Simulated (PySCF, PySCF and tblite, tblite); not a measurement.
# C₈H₁₁N: telling isomers apart by computed NMR

Aim: see whether computed shieldings tell isomers of C₈H₁₁N apart.

Computed with tblite 0.8.0 (tight binding) and PySCF 2.14.0 (DFT, with response routines of our own); each step states its level. Atoms count from 0 throughout.

## (1) The molecule as given

20 atoms, charge 0, multiplicity 1; geometry from: MMFF94s geometry. This is the first candidate.

Bonds of the start (Å): C0–C1 1.52, C0–H10 1.09, C0–H11 1.09, C0–H9 1.11, C1–C2 1.53, C1–C8 1.53, C1–H12 1.11, C2–C3 1.53, C2–H13 1.10, C2–H14 1.11, C3–C4 1.52, C3–H15 1.08, C3–H16 1.09, C4–C5 1.51, C4–C8 1.50, C4–H17 1.08, C5–C6 1.43, C5–C8 1.51, C5–H18 1.09, C6–N7 1.15, C8–H19 1.09.

## (2) GFN2-xTB relaxation, isomer A, conformer 1

Job settings and geometry (Å):

```
{"job": {"xc": "GFN2-xTB", "basis": "xTB", "kind": "relax"}, "charge": 0, "multiplicity": 1}
C     -1.387600    -1.318000    -0.477300
C     -0.977900    -0.288700     0.556700
C     -1.095800     1.155500     0.078500
C      0.297100     1.573700    -0.387700
C      1.213000     0.781800     0.525600
C      1.710700    -0.602200     0.199100
C      1.710400    -1.099100    -1.145200
N      1.737600    -1.504700    -2.223200
C      0.466000    -0.416700     1.035900
H     -2.488800    -1.298200    -0.596000
H     -1.110400    -2.329400    -0.178000
H     -0.968800    -1.111600    -1.457500
H     -1.636900    -0.424100     1.444500
H     -1.851500     1.290800    -0.712500
H     -1.400900     1.802600     0.923800
H      0.451500     1.316500    -1.421000
H      0.449000     2.647800    -0.262200
H      1.751900     1.390100     1.229400
H      2.593700    -0.915400     0.764900
H      0.532500    -0.639700     2.099300
```

On the command line:

```
> OMP_NUM_THREADS=1 python ens_run.py task.json out
```

This one command runs the whole study; its stages follow in the order run.

Output:

```text
step      E/eV     max force
  0    -696.79895    0.992
  1    -696.84739    1.818
  2    -696.84002    2.573
  3    -696.88869    0.405
  4    -696.90818    0.517
  5    -696.93335    0.800
  6    -696.94398    0.447
  7    -696.95202    0.238
  8    -696.95858    0.416
  9    -696.96409    0.397
 10    -696.96780    0.186
 11    -696.97061    0.205
 12    -696.97342    0.258
 13    -696.97630    0.276
 14    -696.97890    0.159
 15    -696.98123    0.141
 16    -696.98356    0.202
 17    -696.98607    0.248
 18    -696.98873    0.185
 19    -696.99117    0.101
 20    -696.99294    0.113
 21    -696.99404    0.120
 22    -696.99475    0.067
 23    -696.99529    0.061
 24    -696.99573    0.071
 25    -696.99608    0.074
 26    -696.99639    0.053
 27    -696.99674    0.053
 28    -696.99716    0.073
 29    -696.99759    0.080
 30    -696.99800    0.069
 31    -696.99841    0.054
 32    -696.99888    0.082
 33    -696.99945    0.099
 34    -697.00004    0.090
 35    -697.00054    0.061
 36    -697.00092    0.043
 37    -697.00126    0.074
 38    -697.00165    0.080
 39    -697.00214    0.059
 40    -697.00278    0.065
 41    -697.00358    0.065
 42    -697.00446    0.094
 43    -697.00536    0.092
 44    -697.00629    0.070
 45    -697.00728    0.093
 46    -697.00834    0.080
 47    -697.00932    0.093
 48    -697.01007    0.075
 49    -697.01069    0.064
 50    -697.01136    0.069
 51    -697.01214    0.083
 52    -697.01300    0.089
 53    -697.01384    0.167
 54    -697.01456    0.119
 55    -697.01547    0.093
 56    -697.01686    0.081
 57    -697.01821    0.118
 58    -697.02080    0.166
 59    -697.02395    0.234
 60    -697.02757    0.183
 61    -697.02006    0.574
 62    -697.03563    0.163
 63    -697.04017    0.235
 64    -697.05772    0.399
 65    -697.07187    0.399
 66    -697.08086    0.419
 67    -697.08682    0.564
 68    -697.09912    0.673
 69    -697.10313    0.500
 70    -697.11460    0.337
 71    -697.11792    0.451
 72    -697.13414    0.226
 73    -697.14656    0.209
 74    -697.15441    0.244
 75    -697.15772    0.167
 76    -697.16136    0.174
 77    -697.16693    0.146
 78    -697.17061    0.148
 79    -697.17391    0.161
 80    -697.17618    0.158
 81    -697.17756    0.071
 82    -697.17825    0.072
 83    -697.17890    0.082
 84    -697.17951    0.083
 85    -697.18013    0.062
 86    -697.18056    0.043
 87    -697.18099    0.054
 88    -697.18135    0.052
 89    -697.18167    0.034
 90    -697.18167    0.034
 91    -697.18177    0.056
 92    -697.18199    0.088
 93    -697.18217    0.040
 94    -697.18229    0.045
 95    -697.18242    0.037
 96    -697.18254    0.030
 97    -697.18264    0.024
 98    -697.18271    0.023
 99    -697.18280    0.027
100    -697.18290    0.032
101    -697.18301    0.025
102    -697.18310    0.021
103    -697.18315    0.017
104    -697.18320    0.018
105    -697.18325    0.015
106    -697.18329    0.016
107    -697.18332    0.014
108    -697.18334    0.012
109    -697.18336    0.013
110    -697.18338    0.011
111    -697.18341    0.010
112    -697.18342    0.009
113    -697.18344    0.012
114    -697.18346    0.010
115    -697.18347    0.009
116    -697.18349    0.009
117    -697.18351    0.011
118    -697.18352    0.010
119    -697.18354    0.007
120    -697.18355    0.008
121    -697.18356    0.007
122    -697.18357    0.008
123    -697.18358    0.006
124    -697.18358    0.006
125    -697.18358    0.005
126    -697.18359    0.002
```

Relaxing gained 0.385 eV and moved the atoms by 0.74 Å on average (rms).

## (3) Shieldings, isomer A, conformer 1: PBE0/pcSseg-1

Job settings and geometry (Å):

```
{"job": {"xc": "PBE0", "basis": "pcSseg-1", "kind": "nmr", "pop": true}, "charge": 0, "multiplicity": 1}
C     -1.557975    -1.482249    -0.064931
C     -0.934832    -0.233434     0.547783
C     -0.855527     0.947779    -0.435987
C      0.379701     1.766224    -0.031524
C      1.286400     0.786908     0.681995
C      1.594838    -0.517935    -0.023310
C      1.362687    -0.705576    -1.407360
N      1.239991    -0.881920    -2.533434
C      0.493861    -0.432374     1.015732
H     -2.575682    -1.275862    -0.387517
H     -1.584720    -2.290668     0.662924
H     -0.983137    -1.811522    -0.927530
H     -1.524695     0.060544     1.424610
H     -0.739338     0.569896    -1.451091
H     -1.762139     1.550810    -0.409216
H      0.860834     2.224875    -0.896441
H      0.106864     2.561107     0.666108
H      2.044129     1.190169     1.339351
H      2.499999    -1.027905     0.295638
H      0.643592    -0.988190     1.931164
```

Output:

```text
coarse grid: 16576 points
cycle   1  E = -365.5846055538  dE =  1.426e+00  |g| = 4.997e-01  |ddm| = 4.083e+00
cycle   2  E = -365.4723604372  dE =  1.122e-01  |g| = 8.858e-01  |ddm| = 1.259e+00
cycle   3  E = -365.6431626766  dE = -1.708e-01  |g| = 1.826e-01  |ddm| = 8.177e-01
cycle   4  E = -365.6504048686  dE = -7.242e-03  |g| = 4.785e-02  |ddm| = 1.915e-01
cycle   5  E = -365.6508941195  dE = -4.893e-04  |g| = 1.097e-02  |ddm| = 6.128e-02
cycle   6  E = -365.6509192278  dE = -2.511e-05  |g| = 3.679e-03  |ddm| = 1.468e-02
cycle   7  E = -365.6509224164  dE = -3.189e-06  |g| = 5.505e-04  |ddm| = 3.768e-03
final grid: 159752 points
cycle   8  E = -365.7059567094  dE = -8.272e-05  |g| = 8.730e-03  |ddm| = 5.404e-02
cycle   9  E = -365.7059501140  dE =  6.595e-06  |g| = 1.031e-02  |ddm| = 1.929e-02
cycle  10  E = -365.7059763491  dE = -2.624e-05  |g| = 9.060e-04  |ddm| = 1.098e-02
cycle  11  E = -365.7059765027  dE = -1.536e-07  |g| = 4.089e-04  |ddm| = 1.209e-03
cycle  12  E = -365.7059765307  dE = -2.802e-08  |g| = 2.167e-04  |ddm| = 4.556e-04
cycle  13  E = -365.7059765396  dE = -8.895e-09  |g| = 6.561e-05  |ddm| = 2.120e-04
cycle  14  E = -365.7059765406  dE = -9.894e-10  |g| = 8.652e-06  |ddm| = 6.294e-05
converged SCF energy = -365.7059765406

GIAO shielding tensors (ppm)
atom      isotropic    diamagn.    paramagn.     s11        s22        s33       span
  0 C      169.065     245.926     -76.861    156.982    163.232    186.981     29.999
  1 C      147.063     244.576     -97.514    122.046    157.295    161.847     39.800
  2 C      154.561     249.077     -94.516    128.126    158.814    176.742     48.616
  3 C      156.356     245.333     -88.978    128.419    166.206    174.442     46.024
  4 C      157.220     254.248     -97.028    122.376    150.200    199.085     76.709
  5 C      181.893     255.182     -73.289    160.144    168.653    216.882     56.738
  6 C       60.418     259.417    -198.999    -58.242    -52.936    292.432    350.673
  7 N      -37.430     339.969    -377.399   -209.991   -192.657    290.359    500.350
  8 C      152.129     249.664     -97.535    113.520    147.840    195.026     81.507
  9 H       30.518      29.195       1.323     25.558     27.899     38.095     12.537
 10 H       30.454      29.248       1.206     25.790     27.548     38.024     12.234
 11 H       29.996      30.539      -0.543     24.219     31.045     34.725     10.505
 12 H       29.288      31.596      -2.307     25.470     26.559     35.835     10.365
 13 H       29.890      32.723      -2.833     27.060     28.041     34.569      7.509
 14 H       29.967      30.862      -0.896     24.974     27.635     37.291     12.317
 15 H       29.526      29.323       0.203     25.534     26.273     36.772     11.238
 16 H       29.625      29.881      -0.256     24.221     27.072     37.583     13.362
 17 H       30.077      32.055      -1.978     23.247     26.445     40.539     17.293
 18 H       30.520      29.756       0.764     22.726     27.493     41.342     18.616
 19 H       30.142      32.504      -2.362     23.770     26.835     39.822     16.052
```

Run time: 44 s. Hardware: 1 thread of INTEL XEON PLATINUM 8581C at 2.10GHz, shared host; peak memory 0.96 GiB.

This run: HOMO -8.18 eV, LUMO 0.52 eV; dipole 4.23 D.

The fields below are evaluated on a grid from the run's orbitals.

Frontier orbitals at PBE0/pcSseg-1, with the share of their density that lies nearest to each atom:

| orbital | energy (eV) | lies on |
| --- | --- | --- |
| HOMO | -8.18 | N7 26 %; C5 20 %; C8 13 % |
| LUMO | 0.52 | H18 18 %; N7 16 %; C6 15 % |

ELF in a plane through or near 5 of the atoms.

Ten even steps from '0' (0.00) to '9' (1.00):
```
0000000000000000000000000000
0000000000000000000000000000
0000000000000000000000000000
0000000012100000000000000000
0000000389820011000000000000
0000001899970011000000000000
0000001899971110000000000000
0000000167741235541025410000
0000000036750252265367520000
0000012565462462288554310000
0000047883656588576697510000
0000025776666465135999830000
0000000014548873002799820000
0000000038986541000133100000
0000000089998310000000000000
0000000089997100000000000000
0000000028982000000000000000
0000000000000000000000000000
0000000000000000000000000000
0000000000000000000000000000
```
The map spans 10.9 Å across and 9.9 Å up, centred on the molecule. Atoms in the plane (x, y in Å): C1 (0.8, 0.4), C4 (-1.5, -0.2), H10 (2.6, -0.7), H16 (-1.7, 2.0), H18 (-1.3, -2.3).

On the surface of density 0.002 e/bohr³ the electrostatic potential runs from -1.88 V near N7 to 1.18 V near H18.

## (4) The ensemble, isomer A: properties at PBE0/pcSseg-1

Job settings and geometry (Å):

```
{"job": {"study": "conf", "smiles": "C[C@@H]1CC[C@@H]2[C@H](C#N)[C@@H]21", "search": {"seed": 157, "n_embed": 60, "ff_keep": 14, "window": 2.5, "nmax": 3, "temps": [250, 298.15, 350], "t_ref": 298.15, "order": 0.0005}, "level": {"nmr": {"xc": "PBE0", "basis": "pcSseg-1"}}, "kind": "conf"}, "charge": 0, "multiplicity": 1}
C     -1.557975    -1.482249    -0.064931
C     -0.934832    -0.233434     0.547783
C     -0.855527     0.947779    -0.435987
C      0.379701     1.766224    -0.031524
C      1.286400     0.786908     0.681995
C      1.594838    -0.517935    -0.023310
C      1.362687    -0.705576    -1.407360
N      1.239991    -0.881920    -2.533434
C      0.493861    -0.432374     1.015732
H     -2.575682    -1.275862    -0.387517
H     -1.584720    -2.290668     0.662924
H     -0.983137    -1.811522    -0.927530
H     -1.524695     0.060544     1.424610
H     -0.739338     0.569896    -1.451091
H     -1.762139     1.550810    -0.409216
H      0.860834     2.224875    -0.896441
H      0.106864     2.561107     0.666108
H      2.044129     1.190169     1.339351
H      2.499999    -1.027905     0.295638
H      0.643592    -0.988190     1.931164
```

Output:

```text
conformer  sym    E(xTB)   E(DFT)   G(298.15 K)  weight  dipole/D
    1     C1      0.000    0.000    0.000   1.0000    4.235

mean shielding (ppm) by class
class atoms           250 K   298.15 K      350 K
  0 C  0            169.065    169.065    169.065
  1 C  1            147.062    147.062    147.062
  2 C  2            154.561    154.561    154.561
  3 C  3            156.356    156.356    156.356
  4 C  4             157.22     157.22     157.22
  5 C  5            181.893    181.893    181.893
  6 C  6             60.418     60.418     60.418
  7 N  7             -37.43     -37.43     -37.43
  8 C  8            152.129    152.129    152.129
  9 H  9,10,11       30.323     30.323     30.323
 10 H  12            29.288     29.288     29.288
 11 H  13             29.89      29.89      29.89
 12 H  14            29.967     29.967     29.967
 13 H  15            29.526     29.526     29.526
 14 H  16            29.625     29.625     29.625
 15 H  17            30.077     30.077     30.077
 16 H  18             30.52      30.52      30.52
 17 H  19            30.142     30.142     30.142
```

The search (ETKDG and KDG, MMFF94s, GFN2-xTB) embedded 60 structures, kept 2 distinct ones after the force field and 1 after xTB; 1 was carried on (window 2.5 kcal/mol at the search's own energies). Energies: PBE0/pcSseg-1 with D3(BJ).

Conformer by conformer (298 K):

| no. | group | mirror pair | ΔE xTB | ΔE DFT | ΔG | weight (%) | μ (D) | A, B, C (GHz) |
| --- | --- | --- | --- | --- | --- | --- | --- | --- |
| 1 | C1 | no | 0.00 | 0.00 | 0.00 | 100.0 | 4.24 | 2.07, 1.78, 1.43 |

Energies in kcal/mol. ΔG holds xTB vibrations and rotation, symmetry numbers and mirror pairs.

Shifts against references run at the same level (15N NH3 267.7, 1H TMS 31.72, 13C TMS 186.9 ppm of shielding), by class of atoms, at 298 K:

| atoms | environment | average |
| --- | --- | --- |
| C6 | nitrile carbon | 126.5 |
| C1 | sp3 CH in a ring | 39.9 |
| C8 | three-membered-ring carbon | 34.8 |
| C2 | sp3 CH2 in a ring | 32.4 |
| C3 | sp3 CH2 in a ring | 30.6 |
| C4 | three-membered-ring carbon | 29.7 |
| C0 | methyl carbon | 17.9 |
| C5 | three-membered-ring carbon | 5.0 |
| H12 | hydrogen on an sp3 CH in a ring | 2.43 |
| H15 | hydrogen on an sp3 CH2 in a ring | 2.19 |
| H16 | hydrogen on an sp3 CH2 in a ring | 2.09 |
| H13 | hydrogen on an sp3 CH2 in a ring | 1.83 |
| H14 | hydrogen on an sp3 CH2 in a ring | 1.75 |
| H17 | hydrogen on a three-membered-ring carbon | 1.64 |
| H19 | hydrogen on a three-membered-ring carbon | 1.57 |
| H9, H10, H11 | hydrogen on a methyl carbon | 1.39 |
| H18 | hydrogen on a three-membered-ring carbon | 1.20 |
| N7 | nitrile nitrogen | 305.2 |

Effective distances for nuclear Overhauser effects, ⟨r⁻⁶⟩^(−1/6) over all pairs of two classes (Å): H13···H14 1.76; H15···H16 1.77; H12···H14 2.37; H13···H15 2.37; H14···H16 2.38; H12···H19 2.46; H16···H17 2.47; H18···H19 2.47.

## (5) GFN2-xTB relaxation, isomer B, conformer 1

Job settings and geometry (Å):

```
{"job": {"xc": "GFN2-xTB", "basis": "xTB", "kind": "relax"}, "charge": 0, "multiplicity": 1}
C     -2.034800    -0.136000     0.964600
C     -0.601100    -0.571900     0.760900
C     -0.411000    -1.370400    -0.539800
C     -0.023000    -0.312600    -1.602300
C      0.674000     0.761100    -0.814300
C      1.762400     0.455900     0.179300
C      2.711000     1.491100     0.512600
N      3.478200     2.324600     0.791000
C      0.329300     0.610200     0.622100
H     -2.713100    -1.000800     1.039800
H     -2.391000     0.495400     0.136800
H     -2.150900     0.445800     1.889200
H     -0.297000    -1.188800     1.635700
H      0.405600    -2.085300    -0.427100
H     -1.311500    -1.926700    -0.834200
H      0.618700    -0.748600    -2.354700
H     -0.916000     0.093200    -2.071900
H      0.627500     1.732200    -1.287900
H      2.186400    -0.540300     0.186400
H      0.051000     1.482600     1.211000
```

Output:

```text
step      E/eV     max force
  0    -697.01680    2.661
  1    -696.96864    7.087
  2    -697.10357    0.991
  3    -697.12431    0.630
  4    -697.14099    0.377
  5    -697.16790    0.546
  6    -697.17225    0.230
  7    -697.17725    0.221
  8    -697.18085    0.333
  9    -697.18463    0.278
 10    -697.18716    0.152
 11    -697.18919    0.184
 12    -697.19084    0.223
 13    -697.19216    0.159
 14    -697.19297    0.056
 15    -697.19344    0.077
 16    -697.19374    0.061
 17    -697.19399    0.040
 18    -697.19399    0.040
 19    -697.19411    0.072
 20    -697.19427    0.100
 21    -697.19441    0.026
 22    -697.19453    0.060
 23    -697.19477    0.091
 24    -697.19497    0.068
 25    -697.19515    0.033
 26    -697.19531    0.056
 27    -697.19549    0.079
 28    -697.19565    0.064
 29    -697.19578    0.027
 30    -697.19591    0.037
 31    -697.19606    0.070
 32    -697.19620    0.069
 33    -697.19629    0.036
 34    -697.19634    0.019
 35    -697.19638    0.030
 36    -697.19643    0.035
 37    -697.19647    0.025
 38    -697.19649    0.010
 39    -697.19650    0.012
 40    -697.19651    0.016
 41    -697.19654    0.018
 42    -697.19656    0.013
 43    -697.19658    0.008
 44    -697.19659    0.006
 45    -697.19659    0.009
 46    -697.19660    0.008
 47    -697.19661    0.008
 48    -697.19661    0.005
 49    -697.19662    0.005
 50    -697.19662    0.005
 51    -697.19663    0.007
 52    -697.19664    0.006
 53    -697.19664    0.005
 54    -697.19664    0.005
 55    -697.19665    0.005
 56    -697.19665    0.007
 57    -697.19666    0.006
 58    -697.19666    0.005
 59    -697.19667    0.004
```

Relaxing gained 0.180 eV and moved the atoms by 0.06 Å on average (rms).

**GFN2-xTB relaxation, isomer B, conformer 2**

Job settings and geometry (Å):

```
{"job": {"xc": "GFN2-xTB", "basis": "xTB", "kind": "relax"}, "charge": 0, "multiplicity": 1}
C     -1.797800     1.523200     0.067300
C     -0.868800     0.431200     0.519300
C     -1.252700    -0.957900    -0.020500
C      0.038600    -1.757500    -0.018100
C      1.103100    -0.746300    -0.289000
C      1.726000     0.075200     0.804000
C      3.027200     0.660700     0.586600
N      4.078900     1.131900     0.420800
C      0.555200     0.607900     0.029400
H     -2.829900     1.335600     0.424000
H     -1.833200     1.601300    -1.026100
H     -1.488100     2.494200     0.460200
H     -0.865500     0.396500     1.636000
H     -2.050300    -1.429500     0.559700
H     -1.619200    -0.854400    -1.056800
H      0.197800    -2.224300     0.983700
H      0.020200    -2.554200    -0.760600
H      1.610900    -0.888300    -1.241500
H      1.550800    -0.240400     1.833800
H      0.691700     1.405600    -0.689800
```

Output:

```text
step      E/eV     max force
  0    -696.91016    2.429
  1    -696.89561    6.350
  2    -696.99388    1.335
  3    -697.02226    0.687
  4    -697.03558    0.339
  5    -697.06045    0.822
  6    -697.07024    0.473
  7    -697.07489    0.217
  8    -697.07895    0.283
  9    -697.08394    0.447
 10    -697.08751    0.342
 11    -697.08944    0.170
 12    -697.09062    0.204
 13    -697.09198    0.270
 14    -697.09322    0.212
 15    -697.09395    0.083
 16    -697.09441    0.068
 17    -697.09486    0.122
 18    -697.09532    0.129
 19    -697.09578    0.073
 20    -697.09621    0.050
 21    -697.09664    0.102
 22    -697.09706    0.114
 23    -697.09745    0.073
 24    -697.09777    0.045
 25    -697.09811    0.082
 26    -697.09856    0.135
 27    -697.09920    0.144
 28    -697.09999    0.093
 29    -697.10080    0.067
 30    -697.10147    0.078
 31    -697.10196    0.091
 32    -697.10240    0.057
 33    -697.10287    0.049
 34    -697.10333    0.082
 35    -697.10371    0.082
 36    -697.10399    0.052
 37    -697.10420    0.043
 38    -697.10442    0.062
 39    -697.10465    0.087
 40    -697.10491    0.085
 41    -697.10516    0.044
 42    -697.10535    0.043
 43    -697.10551    0.058
 44    -697.10565    0.056
 45    -697.10578    0.034
 46    -697.10578    0.034
 47    -697.10583    0.060
 48    -697.10595    0.028
 49    -697.10600    0.018
 50    -697.10616    0.048
 51    -697.10631    0.045
 52    -697.10641    0.021
 53    -697.10651    0.021
 54    -697.10662    0.040
 55    -697.10672    0.039
 56    -697.10679    0.030
 57    -697.10686    0.024
 58    -697.10692    0.025
 59    -697.10697    0.029
 60    -697.10703    0.020
 61    -697.10708    0.018
 62    -697.10714    0.021
 63    -697.10719    0.022
 64    -697.10724    0.019
 65    -697.10728    0.015
 66    -697.10731    0.011
 67    -697.10732    0.010
 68    -697.10734    0.008
 69    -697.10735    0.009
 70    -697.10736    0.012
 71    -697.10737    0.015
 72    -697.10738    0.011
 73    -697.10740    0.008
 74    -697.10741    0.009
 75    -697.10742    0.014
 76    -697.10744    0.015
 77    -697.10745    0.010
 78    -697.10747    0.011
 79    -697.10749    0.011
 80    -697.10751    0.016
 81    -697.10754    0.016
 82    -697.10757    0.014
 83    -697.10760    0.012
 84    -697.10762    0.014
 85    -697.10766    0.016
 86    -697.10770    0.018
 87    -697.10773    0.016
 88    -697.10776    0.017
 89    -697.10778    0.015
 90    -697.10781    0.014
 91    -697.10783    0.017
 92    -697.10785    0.015
 93    -697.10787    0.010
 94    -697.10788    0.007
 95    -697.10789    0.005
 96    -697.10789    0.005
 97    -697.10789    0.004
```

The energy fell by 0.198 eV, and the atoms moved 0.15 Å (root mean square).

[end of part 1 of 4]

Hardware for the timed runs behind this: one thread of Intel Xeon Platinum 8581C. The machines were shared with other jobs.
